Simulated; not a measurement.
**Co3Si4Ru: what a guessed cell relaxes into**

Where does this trial cell of Co3Si4Ru go when cell and atoms are let free?

Computed with an electronic-structure code (DFT PBE, scalar-relativistic, plane waves, PAW, unless a step's input says otherwise).

### 1 Starting point

The structure is tetragonal, space group P4/mmm (No. 123). The conventional cell has a = 4.210 Å, b = 4.210 Å, c = 5.954 Å, α = 90.00°, β = 90.00°, γ = 90.00°. Co (site symmetry 4/mmm) has 8 Si at 2.58 Å as nearest neighbours. Si (site symmetry 2mm) has 6 Co at 2.58 Å and 2 Ru at 2.58 Å as nearest neighbours. Ru (site symmetry 4/mmm) is surrounded by 8 Si at 2.58 Å.

Structure file:

```cif
data_structure
_symmetry_space_group_name_H-M 'P4/mmm'
_symmetry_Int_Tables_number 123
_cell_length_a 4.2102
_cell_length_b 4.2102
_cell_length_c 5.9541
_cell_angle_alpha 90.000
_cell_angle_beta 90.000
_cell_angle_gamma 90.000
_cell_volume 105.54
loop_
_atom_site_label
_atom_site_type_symbol
_atom_site_symmetry_multiplicity
_atom_site_Wyckoff_symbol
_atom_site_fract_x
_atom_site_fract_y
_atom_site_fract_z
_atom_site_occupancy
Co1 Co 1 a 0.00000 0.00000 0.00000 1
Co2 Co 1 c 0.50000 0.50000 0.00000 1
Co3 Co 1 d 0.50000 0.50000 0.50000 1
Si1 Si 4 i 0.00000 0.50000 0.25000 1
Ru1 Ru 1 b 0.00000 0.00000 0.50000 1
```

The start is an ordering of an alloy on its end members' structure types: elements ordered on the sites of the SiRu type, Ru/Co on Ru (P4/mmm, No. 123).

### 2 Probe: one point on a coarse mesh

Input file input.yaml:

```yaml
crystal:
  lattice:
    - [4.21021386, 0.0, 0.0]
    - [0.0, 4.21021386, 0.0]
    - [0.0, 0.0, 5.95414154]
  atoms:
    - { symbol: Co, position: [0.0, 0.0, 0.0], spin: 3.0 }
    - { symbol: Co, position: [0.5, 0.5, 0.0], spin: -3.0 }
    - { symbol: Co, position: [0.5, 0.5, 0.5], spin: -3.0 }
    - { symbol: Si, position: [0.0, 0.5, 0.25] }
    - { symbol: Si, position: [0.0, 0.5, 0.75] }
    - { symbol: Si, position: [0.5, 0.0, 0.25] }
    - { symbol: Si, position: [0.5, 0.0, 0.75] }
    - { symbol: Ru, position: [0.0, 0.0, 0.5] }
basis:
  ecutwfc: 420
kpoints:
  mp_grid: { grid: [4, 4, 4] }
hamiltonian:
  xc: pbe
scf:
  occupations: { method: gaussian, width: 0.1 }
  lower_state_search: "off"
output:
  forces: true
  stress: true
  eigenvalues: true
  populations: true
magnetization:
  spin_polarized: true
```

Command:

```console
$ dft run input.yaml --threads 1 --pin off --max-ram 2560MiB --backend cpu --events-out ev --progress --plain --runs-dir out
```

Log (excerpt; [...] marks lines left out):

```text
Warning: RAYON_NUM_THREADS=1 ignored (pool sized by the plan → 1); use --threads N
[...]
Pseudopotentials: kind: paw
Pseudopotential: Co, paw, valence charge 17, recommended cutoff 420 eV (normal), Co.paw
Pseudopotential: Si, paw, valence charge 4, recommended cutoff 420 eV (normal), Si.paw
Pseudopotential: Ru, paw, valence charge 16, recommended cutoff 420 eV (normal), Ru.paw
Functional definition: PBE
[...]
Crystal: 8 atoms, lattice volume = 105.543 Å³
Basis set: ecut = 420 eV, 1999 PW (Γ), exchange–correlation on 60×60×80 points (8 copies of the dense FFT grid, shifted against one another)
Bands: 56, of which v1, the nominal top of the filled ones, is band 42 counted from 1 (41 counted from 0)
[...]
  atom   6  Si    -0.00000000     0.00000000    -0.31430197
  atom   7  Si     0.00000000     0.00000000     0.31430197
  atom   8  Ru     0.00000000     0.00000000     0.00000000
[...]
--- Stress (GPa, compression-positive) ---
      -21.029138       0.000000      -0.000000
        0.000000     -21.029138      -0.000000
       -0.000000      -0.000000     -21.709917
  P = ⅓ Tr σ = -21.2561 GPa (-212.561 kbar)
--- Band table (eV; the first three rows and the last of 36) ---
[...]
--- Löwdin populations: 8 sites ---
  site symbol       q [e]    m [muB]
     0     Co     16.5214     0.9167
     1     Co     16.5900     0.6710
     2     Co     16.5284    -0.7845
     3     Si      4.0946     0.0016
     4     Si      4.0946     0.0016
     5     Si      4.0946     0.0016
     6     Si      4.0946     0.0016
     7     Ru     16.0725    -0.1766
  spilling = 0.010955 (of n_electrons = 83.000000)
```

It took 40 s on 1 thread of Arm Neoverse V2, shared host; peak memory 0.48 GiB.

Site by site:

```
atom  moment in the atom's sphere (μB)  Löwdin electrons
 Co1                              0.94             16.52
 Co2                              0.69             16.59
 Co3                             -0.80             16.53
 Si4                              0.00              4.09
 Si5                              0.00              4.09
 Si6                              0.00              4.09
 Si7                              0.00              4.09
 Ru8                             -0.16             16.07
```

The Löwdin counts miss 0.91 of the 83 electrons, which the atomic orbitals do not span, so they are no charges.

Read-out: pressure -21.3 GPa, largest force 0.31 eV/Å, gap on this mesh none (metal). A cheap, loose relaxation comes first.

[end of part 1 of 4]
